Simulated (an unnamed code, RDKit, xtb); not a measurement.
**Isomers of C4H7O2P, a sample narrowed down**

Which of a sample of isomers of C4H7O2P is the most stable in the gas at 298.15 K, and what are its properties? The sample is small against all isomers, and the most stable one of this formula need not be in it.

The funnel: GFN2-xTB relaxations, single points with a density functional, relaxations at B3LYP-D3(BJ)/def2-SVP, harmonic vibrations (at GFN2-xTB), and a last energy at a higher level. All values are calculated.

**1. Candidates**

Isomers were taken from a list of plausible structures; this is a sample, not all of them. That gives 9 candidates.

```tsv
label	SMILES	spin
c019	C=CP(=O)(O)C=C	singlet
c146	COCCP=C=O	singlet
c308	C#C[P@](=O)(O)CC	singlet
c416	C=C[P@H]C(=O)OC	singlet
c606	CC#C[P@](C)(=O)O	singlet
c692	CO/C=P/C(C)=O	singlet
c835	O=C=PCCCO	singlet
c872	COC1=C(C)[P@@H]1=O	singlet
c884	C#CC[P@](C)(=O)O	singlet
```

Candidates are built by distance geometry, with a force field where one applies, in up to four conformers (letters a to d).

**2. First filter: tight binding**

All 28 starts are relaxed the same way. One of them, c606a (taken from a list of plausible isomers, embedded by distance geometry and MMFF94), in full:

File start.xyz:

```xyz
14
c606a
C     -1.942027     1.835324    -1.466479
C     -0.739913     1.078463    -0.957566
C      0.209719     0.546049    -0.588495
C      1.286962    -1.840423     0.722321
O      2.423658     0.669548     0.815873
O      2.467469    -0.659403    -1.377473
P      1.713793    -0.308173    -0.039939
H     -2.008998     1.793266    -2.518310
H     -2.838675     1.302981    -1.025084
H     -1.960716     2.831514    -1.101644
H      0.683897    -2.507002     0.043470
H      0.689552    -1.703913     1.644321
H      2.173782    -2.422167     0.995303
H      2.786514     0.163635    -1.823388
```

Launch:

```bash
$ xtb start.xyz --gfn 2 --opt
```

Log (excerpt; [...] marks lines left out):

```text
* xtb version 6.7.1
[...]
          :  # basis functions                  41          :
[...]
          :  # electrons                        40          :
[...]
          :  Hamiltonian                  GFN2-xTB          :
[...]
          :  net charge                          0          :
          :  unpaired electrons                  0          :
[...]
   *** convergence criteria satisfied after 12 iterations ***
[...]
   *** GEOMETRY OPTIMIZATION CONVERGED AFTER 18 ITERATIONS ***
[...]
   *** convergence criteria satisfied after 3 iterations ***
[...]
         ::                     SUMMARY                     ::
         :::::::::::::::::::::::::::::::::::::::::::::::::::::
         :: total energy             -22.802161194595 Eh    ::
         :: gradient norm              0.000674021723 Eh/a0 ::
         :: HOMO-LUMO gap              5.863729337174 eV    ::
         ::.................................................::
         :: SCC energy               -23.121084484815 Eh    ::
         :: -> isotropic ES            0.061036467230 Eh    ::
         :: -> anisotropic ES          0.003090775481 Eh    ::
         :: -> anisotropic XC          0.009995114464 Eh    ::
         :: -> dispersion             -0.008926901376 Eh    ::
         :: repulsion energy           0.318923290220 Eh    ::
         :: add. restraining           0.000000000000 Eh    ::
         :: total charge              -0.000000000000 e     ::
         :::::::::::::::::::::::::::::::::::::::::::::::::::::
[...]
        20        2.0000           -0.4163187             -11.3286 (HOMO)
        21                         -0.2008306              -5.4649 (LUMO)
[...]
     #   Z          covCN         q      C6AA      α(0)
     1   6          3.753    -0.091    22.303     6.734
     2   6          1.974    -0.008    31.272     9.031
     3   6          1.909    -0.069    32.975     9.274
     4   6          3.701    -0.115    22.874     6.839
     5   8          0.808    -0.411    21.934     6.278
     6   8          1.613    -0.372    20.343     6.088
     7  15          3.600     0.297   147.724    21.833
     8   1          0.925     0.068     2.104     2.268
     9   1          0.925     0.068     2.113     2.273
    10   1          0.925     0.070     2.090     2.261
    11   1          0.927     0.075     2.030     2.228
    12   1          0.927     0.069     2.100     2.266
    13   1          0.927     0.078     2.003     2.213
    14   1          0.916     0.343     0.594     1.205
[...]
     #   Z sym  total        # sym  WBO       # sym  WBO       # sym  WBO
 ---------------------------------------------------------------------------
     1   6      3.995 --     2      1.075    10      0.959     8      0.958
                             9      0.958
     2   6      3.977 --     3      2.777     1      1.075
     3   6      3.973 --     2      2.777     7      0.966
     4   6      3.995 --     7      0.974    11      0.964    12      0.960
                            13      0.953
     5   8      2.203 --     7      1.987
     6   8      2.272 --     7      1.267    14      0.847
     7  15      5.371 --     5      1.987     6      1.267     4      0.974
                             3      0.966
     8   1      0.995 --     1      0.958
     9   1      0.994 --     1      0.958
    10   1      0.993 --     1      0.959
[...]
molecular dipole:
                 x           y           z       tot (Debye)
 q only:       -1.029      -0.361      -0.650
   full:       -1.152      -0.443      -0.736       3.652
molecular quadrupole (traceless):
[...]
          | TOTAL ENERGY              -22.802161194595 Eh   |
          | GRADIENT NORM               0.000674021723 Eh/α |
          | HOMO-LUMO GAP               5.863729337174 eV   |
           -------------------------------------------------
[...]
```

**3. Distinct minima at GFN2-xTB**

28 of the 28 relaxations converged; 3 ended on a minimum already found. 25 distinct structures remain, the lowest 22 here:

```tsv
label	start	SMILES after	spin	energy (kcal/mol)
c606a	drawn	CC#C[P@](C)(=O)O	singlet	0.0
c884c	drawn	C#CC[P@](C)(=O)O	singlet	3.5
c884d	drawn	C#CC[P@](C)(=O)O	singlet	3.5
c884b	drawn	C#CC[P@](C)(=O)O	singlet	3.9
c019a	drawn	C=CP(=O)(O)C=C	singlet	7.5
c019c	drawn	C=CP(=O)(O)C=C	singlet	8.2
c308a	drawn	C#C[P@](=O)(O)CC	singlet	8.4
c308b	drawn	C#C[P@](=O)(O)CC	singlet	8.6
c019d	drawn	C=CP(=O)(O)C=C	singlet	9.2
c416b	drawn	C=C[P@H]C(=O)OC	singlet	37.6
c416a	drawn	C=C[P@H]C(=O)OC	singlet	37.7
c416c	drawn	C=C[P@H]C(=O)OC	singlet	38.0
c872b	drawn	COC1=C(C)[P@@H]1=O	singlet	45.6
c692a	drawn	CO/C=P/C(C)=O	singlet	46.4
c872c	drawn	COC1=C(C)[P@@H]1=O	singlet	46.9
c692c	drawn	CO/C=P/C(C)=O	singlet	47.4
c146a	drawn	COCCP=C=O	singlet	47.7
c146d	drawn	COCCP=C=O	singlet	48.1
c835c	drawn	O=C=PCCCO	singlet	48.3
c835d	drawn	O=C=PCCCO	singlet	49.4
c835b	drawn	O=C=PCCCO	singlet	49.8
c146c	drawn	COCCP=C=O	singlet	50.7
```

**4. Second filter: single points**

A choice of the minima (the low ones first, few conformers of a pattern, up to a cap) and the lowest that fell apart get a single point at r2SCAN-D4/def2-SVP on the tight-binding geometry, and one at HF/STO-3G for comparison. The lowest singlets are also tried as triplets at the same geometry (label ending in t). Within 30 kcal/mol but not screened, among others: c884b, c019d. The first, c606a:

File input.yaml:

```yaml
crystal:
  periodic: [false, false, false]
  atoms:
    - {symbol: C, position_ang: [-2.012457, 1.771567, -1.377852]}
    - {symbol: C, position_ang: [-0.801303, 1.105256, -0.966355]}
    - {symbol: C, position_ang: [0.201780, 0.526071, -0.641606]}
    - {symbol: C, position_ang: [1.213285, -1.796299, 0.668818]}
    - {symbol: O, position_ang: [2.573862, 0.663513, 0.713768]}
    - {symbol: O, position_ang: [2.447659, -0.681461, -1.445586]}
    - {symbol: P, position_ang: [1.712652, -0.214875, -0.085466]}
    - {symbol: H, position_ang: [-2.081290, 1.777776, -2.465302]}
    - {symbol: H, position_ang: [-2.878925, 1.252400, -0.969474]}
    - {symbol: H, position_ang: [-2.009135, 2.798822, -1.014925]}
    - {symbol: H, position_ang: [0.716553, -2.421437, -0.065571]}
    - {symbol: H, position_ang: [0.543699, -1.594594, 1.500444]}
    - {symbol: H, position_ang: [2.107744, -2.292145, 1.039037]}
    - {symbol: H, position_ang: [3.210895, -0.114894, -1.567020]}
basis:
  gaussian:
    orbitals: def2-SVP
hamiltonian:
  xc: {name: r2SCAN}
  dispersion: d4
scf:
  lower_state_search: off
```

Launch:

```bash
$ dft run input.yaml --threads 4 --pin off --max-ram 7830MiB --events-out events.jsonl --progress --plain --runs-dir runs
```

Log (excerpt; [...] marks lines left out):

```text
Warning: RAYON_NUM_THREADS=4 ignored (pool sized by the plan → 4); use --threads N
Functional definition: r2SCAN
  name "r2SCAN"
[...]
1531 factors; their error is unknown
[...]
mean field -17630.11199750 eV, -647.8946657889 hartree, gradient 2.0e-6 eV, S^2 0.000000; 0 other end points of the search recorded, 0 dependent functions left out
reference -17630.11200832 eV, -647.8946661865 hartree; 31, 31 occupied and 106, 106 virtual orbitals, 1531 factors
Total energy: -17630.19574784 eV, -647.8977435573 hartree
Checks for a lower state left out: stability, starts, cluster_reference, orbital_swaps, neighbouring_geometries, increment
```

It took 1.4 s on 4 threads of Arm Neoverse V2, shared host; peak memory 0.18 GiB.

Relative energies in kcal/mol, each column from its lowest structure that stays in one piece:

```tsv
label	SMILES	spin	GFN2-xTB	HF/STO-3G	r2SCAN-D4/def2-SVP
c019a	C=CP(=O)(O)C=C	singlet	7.5	16.8	0.0
c019c	C=CP(=O)(O)C=C	singlet	8.2	17.6	0.6
c606a	CC#C[P@](C)(=O)O	singlet	0.0	0.0	1.0
c884c	C#CC[P@](C)(=O)O	singlet	3.5	7.8	7.2
c884d	C#CC[P@](C)(=O)O	singlet	3.5	8.0	7.7
c308b	C#C[P@](=O)(O)CC	singlet	8.6	8.8	10.9
c308a	C#C[P@](=O)(O)CC	singlet	8.4	9.0	11.1
c019at	C=CP(=O)(O)C=C	triplet	–	–	94.5
c606at	CC#C[P@](C)(=O)O	triplet	–	–	117.3
```

**5. Relaxing the best candidates**

4 candidates are relaxed at B3LYP-D3(BJ)/def2-SVP (chosen among the lowest in one piece, one conformer a pattern). The first, c019a:

File input.yaml:

```yaml
crystal:
  periodic: [false, false, false]
  atoms:
    - {symbol: C, position_ang: [0.657899, 1.356381, -1.200599]}
    - {symbol: C, position_ang: [0.131367, 0.643288, -0.222871]}
    - {symbol: C, position_ang: [0.193800, -2.198374, 0.312510]}
    - {symbol: C, position_ang: [0.725407, -3.214739, -0.340071]}
    - {symbol: O, position_ang: [-0.927819, -1.186940, -2.035584]}
    - {symbol: O, position_ang: [-2.097769, -0.814340, 0.212240]}
    - {symbol: P, position_ang: [-0.705027, -0.921503, -0.610770]}
    - {symbol: H, position_ang: [1.168155, 2.292111, -1.035986]}
    - {symbol: H, position_ang: [0.581695, 1.006854, -2.217724]}
    - {symbol: H, position_ang: [0.172856, 0.942073, 0.813693]}
    - {symbol: H, position_ang: [-2.812560, -0.831864, -0.426457]}
    - {symbol: H, position_ang: [0.264484, -2.081417, 1.383184]}
    - {symbol: H, position_ang: [0.619468, -3.276438, -1.411392]}
    - {symbol: H, position_ang: [1.268210, -4.007364, 0.150125]}
basis:
  gaussian:
    orbitals: def2-SVP
scf:
  lower_state_search: "off"
relax:
  f_tol: 0.006
hamiltonian:
  xc: {name: B3LYP}
  dispersion: d3bj
```

Launch:

```bash
$ dft run input.yaml --threads 4 --pin off --max-ram 7830MiB --events-out events.jsonl --progress --plain --runs-dir runs
```

Log (excerpt; [...] marks lines left out):

```text
Warning: RAYON_NUM_THREADS=4 ignored (pool sized by the plan → 4); use --threads N
[...]
Functional definition: B3LYP
  name "B3LYP"
[...]
1505 factors; integrals over basis functions are off by at most 3.8e-4 eV
[...]
mean field -17635.89874490 eV, -648.1073248336 hartree, gradient 6.7e-6 eV, S^2 0.000000; 0 other end points of the search recorded, 0 dependent functions left out
[...]
reference -17635.89900315 eV, -648.1073343239 hartree; 31, 31 occupied and 106, 106 virtual orbitals, 1505 factors
relax step   1: F+E_penalty+E_count = -17636.54569573 eV  Δ(F+E_penalty+E_count) = +0.000e0 eV  max|allowed force component| = 1.921e0 eV/Å  Δτ_max = 0.0000 Å  (16 SCF iters, accepted)
[...]
relax step   6: F+E_penalty+E_count = -17636.64666992 eV  Δ(F+E_penalty+E_count) = -6.439e-4 eV  max|allowed force component| = 1.025e-1 eV/Å  Δτ_max = 0.0644 Å  (20 SCF iters, accepted)
[...]
Atom 5 at    -2.090173    -0.910570     0.182723 Å, force     0.003854     0.000588    -0.002375 eV/Å
Atom 6 at    -0.669165    -0.977360    -0.635846 Å, force    -0.005187    -0.002753     0.001212 eV/Å
Atom 7 at     1.036484     2.356758    -1.026229 Å, force     0.000396    -0.001017     0.000120 eV/Å
Atom 8 at     0.479179     1.065541    -2.269031 Å, force    -0.001486     0.000483     0.000094 eV/Å
Atom 9 at     0.193090     0.895138     0.810957 Å, force     0.000037     0.001141    -0.000141 eV/Å
Atom 10 at    -2.742594    -0.393754    -0.314345 Å, force    -0.000048    -0.000543     0.001547 eV/Å
Atom 11 at     0.199130    -2.160325     1.408090 Å, force     0.000487     0.000211    -0.000435 eV/Å
Atom 12 at     0.702881    -3.334460    -1.416156 Å, force     0.000098     0.000021     0.000055 eV/Å
Atom 13 at     1.277845    -4.067249     0.212179 Å, force    -0.001301    -0.000749     0.000213 eV/Å
Dipole moment:     0.156244     0.265809     0.444997 e Å
Checks for a lower state left out: stability, starts, cluster_reference, orbital_swaps, neighbouring_geometries, increment
```

Run time: 34 s. Hardware: 4 threads of Arm Neoverse V2, shared host; peak memory 0.35 GiB.

Energy change by step (eV): 0.0000, -0.0831, -0.0988, -0.0978, -0.1003, -0.1010, -0.1044, -0.1078, -0.0544, -0.1109, -0.1092, -0.1123, -0.1130, -0.1130, -0.1049, -0.1139, -0.1139, -0.1140, -0.1140, -0.1140, -0.1141, -0.1141.

After the run. Bond lengths: C1–C2 1.337 Å, C3–C4 1.336 Å, C2–P7 1.809 Å, C3–P7 1.801 Å, O5–P7 1.494 Å, O6–P7 1.641 Å, C1–H8 1.094 Å, C1–H9 1.095 Å, C2–H10 1.096 Å, O6–H11 0.969 Å, C3–H12 1.095 Å, C4–H13 1.095 Å, C4–H14 1.094 Å. Some angles: C1–C2–P7 120.0°, C4–C3–P7 119.3°, C2–P7–C3 107.4°, C2–P7–O5 113.0°, C2–P7–O6 103.5°, C3–P7–O5 115.4°, C3–P7–O6 99.9°, O5–P7–O6 116.3°, C1–C2–H10 121.9°, P7–C2–H10 118.1°.

**6. Ranking at B3LYP-D3(BJ)/def2-SVP**

```tsv
label	spin	r2SCAN-D4/def2-SVP (kcal/mol)	B3LYP-D3(BJ)/def2-SVP, relaxed (kcal/mol)	time
c019a	singlet	0.0	0.0	34 s
c606a	singlet	1.0	3.9	16 s
c884c	singlet	7.2	8.6	22 s
c308b	singlet	10.9	12.4	17 s
```

c019a: Bond lengths: C1–C2 1.337 Å, C3–C4 1.336 Å, C2–P7 1.809 Å, C3–P7 1.801 Å, O5–P7 1.494 Å, O6–P7 1.641 Å, C1–H8 1.094 Å, C1–H9 1.095 Å, C2–H10 1.096 Å, O6–H11 0.969 Å, C3–H12 1.095 Å, C4–H13 1.095 Å, C4–H14 1.094 Å. Some angles: C1–C2–P7 120.0°, C4–C3–P7 119.3°, C2–P7–C3 107.4°, C2–P7–O5 113.0°, C2–P7–O6 103.5°, C3–P7–O5 115.4°, C3–P7–O6 99.9°, O5–P7–O6 116.3°, C1–C2–H10 121.9°, P7–C2–H10 118.1°.

c606a: Bond lengths: C1–C2 1.455 Å, C2–C3 1.216 Å, C3–P7 1.770 Å, C4–P7 1.805 Å, O5–P7 1.490 Å, O6–P7 1.637 Å, C1–H8 1.102 Å, C1–H9 1.102 Å, C1–H10 1.102 Å, C4–H11 1.099 Å, C4–H12 1.099 Å, C4–H13 1.100 Å, O6–H14 0.969 Å. Some angles: C1–C2–C3 179.9°, C2–C3–P7 177.0°, C3–P7–C4 105.4°, C3–P7–O5 113.6°, C3–P7–O6 104.0°, C4–P7–O5 117.1°, C4–P7–O6 100.5°, O5–P7–O6 114.5°, C2–C1–H8 111.0°, C2–C1–H9 110.9°.

c884c: Bond lengths: C1–C2 1.211 Å, C2–C3 1.453 Å, C3–P7 1.849 Å, C4–P7 1.808 Å, O5–P7 1.492 Å, O6–P7 1.638 Å, C1–H8 1.073 Å, C3–H9 1.104 Å, C3–H10 1.104 Å, C4–H11 1.099 Å, C4–H12 1.100 Å, C4–H13 1.099 Å, O6–H14 0.969 Å. Some angles: C1–C2–C3 177.9°, C2–C3–P7 115.0°, C3–P7–C4 106.4°, C3–P7–O5 111.7°, C3–P7–O6 104.1°, C4–P7–O5 117.4°, C4–P7–O6 101.5°, O5–P7–O6 114.3°, C2–C1–H8 179.2°, C2–C3–H9 111.7°.

c308b: Bond lengths: C1–C2 1.214 Å, C3–C4 1.531 Å, C2–P7 1.778 Å, C3–P7 1.812 Å, O5–P7 1.490 Å, O6–P7 1.636 Å, C1–H8 1.075 Å, O6–H9 0.969 Å, C3–H10 1.102 Å, C3–H11 1.102 Å, C4–H12 1.100 Å, C4–H13 1.100 Å, C4–H14 1.100 Å. Some angles: C1–C2–P7 177.6°, C4–C3–P7 111.5°, C2–P7–C3 105.3°, C2–P7–O5 113.4°, C2–P7–O6 103.6°, C3–P7–O5 117.2°, C3–P7–O6 101.2°, O5–P7–O6 114.5°, C2–C1–H8 179.8°, C3–C4–H12 110.8°.

**7. Are they minima? Harmonic frequencies**

The lowest few in one piece go on as finalists (c308b drops out). In this search the thermal terms come from GFN2-xTB at its own nearest minimum. The first, c019a:

File start.xyz:

```xyz
14
c019a
C      0.570799     1.386776    -1.226373
C      0.118840     0.602599    -0.242836
C      0.175788    -2.250820     0.316601
C      0.752025    -3.271647    -0.324213
O     -0.763963    -1.232899    -2.105222
O     -2.090173    -0.910570     0.182723
P     -0.669165    -0.977360    -0.635846
H      1.036484     2.356758    -1.026229
H      0.479179     1.065541    -2.269031
H      0.193090     0.895138     0.810957
H     -2.742594    -0.393754    -0.314345
H      0.199130    -2.160325     1.408090
H      0.702881    -3.334460    -1.416156
H      1.277845    -4.067249     0.212179
```

Launch:

```bash
$ xtb start.xyz --gfn 2 --ohess tight
```

Log (excerpt; [...] marks lines left out):

```text
* xtb version 6.7.1
[...]
          :  # basis functions                  41          :
[...]
          :  # electrons                        40          :
[...]
          :  Hamiltonian                  GFN2-xTB          :
[...]
          :  net charge                          0          :
          :  unpaired electrons                  0          :
[...]
   *** convergence criteria satisfied after 13 iterations ***
[...]
   *** GEOMETRY OPTIMIZATION CONVERGED AFTER 25 ITERATIONS ***
[...]
   *** convergence criteria satisfied after 3 iterations ***
[...]
         ::                     SUMMARY                     ::
         :::::::::::::::::::::::::::::::::::::::::::::::::::::
         :: total energy             -22.790287918660 Eh    ::
         :: gradient norm              0.000381759004 Eh/a0 ::
         :: HOMO-LUMO gap              4.115599534600 eV    ::
         ::.................................................::
         :: SCC energy               -23.083724371377 Eh    ::
         :: -> isotropic ES            0.057842172511 Eh    ::
         :: -> anisotropic ES          0.001212019647 Eh    ::
         :: -> anisotropic XC          0.012299968540 Eh    ::
         :: -> dispersion             -0.010318539634 Eh    ::
         :: repulsion energy           0.293436452717 Eh    ::
         :: add. restraining           0.000000000000 Eh    ::
         :: total charge               0.000000000000 e     ::
         :::::::::::::::::::::::::::::::::::::::::::::::::::::
[...]
        20        2.0000           -0.4082620             -11.1094 (HOMO)
        21                         -0.2570165              -6.9938 (LUMO)
[...]
molecular dipole:
                 x           y           z       tot (Debye)
 q only:        0.319       0.147       0.659
   full:        0.359       0.193       0.875       2.454
molecular quadrupole (traceless):
[...]
          | TOTAL ENERGY              -22.790287918660 Eh   |
          | TOTAL ENTHALPY            -22.679173077014 Eh   |
          | TOTAL FREE ENERGY         -22.723534128324 Eh   |
          | GRADIENT NORM               0.000381848977 Eh/α |
[...]
```

**8. Thermal terms of the finalists**

As xtb prints them, at 298.15 K, with its own treatment of low modes:

```tsv
label	SMILES	spin	lowest mode (cm⁻¹)	zero-point (kcal/mol)	G − E (kcal/mol)
c019a	C=CP(=O)(O)C=C	singlet	51	63.3	41.9
c606a	CC#C[P@](C)(=O)O	singlet	17	63.4	41.3
c884c	C#CC[P@](C)(=O)O	singlet	51	62.8	41.5
```

**9. Last filter: a higher level**

Single points at CCSD(T)/def2-SVP + MP2/def2-TZVPP - MP2/def2-SVP on the refined geometries decide the order.

c019a, CCSD(T)/def2-SVP:

File input.yaml:

```yaml
basis:
  gaussian: {orbitals: def2-SVP}
crystal:
  periodic: [false, false, false]
  atoms:
    - symbol: C
      position_ang: [0.570799, 1.386776, -1.226373]
    - symbol: C
      position_ang: [0.118840, 0.602599, -0.242836]
    - symbol: C
      position_ang: [0.175788, -2.250820, 0.316601]
    - symbol: C
      position_ang: [0.752025, -3.271647, -0.324213]
    - symbol: O
      position_ang: [-0.763963, -1.232899, -2.105222]
    - symbol: O
      position_ang: [-2.090173, -0.910570, 0.182723]
    - symbol: P
      position_ang: [-0.669165, -0.977360, -0.635846]
    - symbol: H
      position_ang: [1.036484, 2.356758, -1.026229]
    - symbol: H
      position_ang: [0.479179, 1.065541, -2.269031]
    - symbol: H
      position_ang: [0.193090, 0.895138, 0.810957]
    - symbol: H
      position_ang: [-2.742594, -0.393754, -0.314345]
    - symbol: H
      position_ang: [0.199130, -2.160325, 1.408090]
    - symbol: H
      position_ang: [0.702881, -3.334460, -1.416156]
    - symbol: H
      position_ang: [1.277845, -4.067249, 0.212179]
correlation: {method: ccsd_t, frozen_orbitals: {H: 0, O: 1, P: 5, C: 1}}
```

Launch:

```bash
$ dft run input.yaml --threads 4 --pin off --max-ram 7830MiB --events-out events.jsonl --progress --plain --runs-dir runs
```

Log (excerpt; [...] marks lines left out):

```text
Warning: RAYON_NUM_THREADS=4 ignored (pool sized by the plan → 4); use --threads N
Functional definition: HF
  name "HF"
[...]
1363 factors; integrals over basis functions are off by at most 1.2e-3 eV
[...]
mean field -17569.54163281 eV, -645.6687459427 hartree, gradient 2.2e-6 eV, S^2 0.000000; 0 other end points of the search recorded, 0 dependent functions left out; unrestricted orbitals would lower it
11 core orbitals not correlated: weight in the atoms' cores, before any rotation towards them, 1.000 or more for the frozen orbitals, at most 0.000 for the correlated occupied ones
reference -17569.54163281 eV, -645.6687459427 hartree; 20, 20 occupied and 106, 106 virtual orbitals, 1363 factors
second order -27.63756523 eV of doubles, -0.00000000 eV of singles
cycle   1  -28.10862944 eV  change   -4.7e-1 eV  update   1.3e-1
[...]
cycle  10  -29.09703095 eV  change    1.7e-6 eV  update   2.4e-5
perturbative correction -0.99262353 eV, -0.0364782419 hartree
Total energy: -17599.63128729 eV, -646.7745203494 hartree
```

It took 17 s on 4 threads of Arm Neoverse V2, shared host; peak memory 1.1 GiB.

(Part 1 of 2 ends here.)
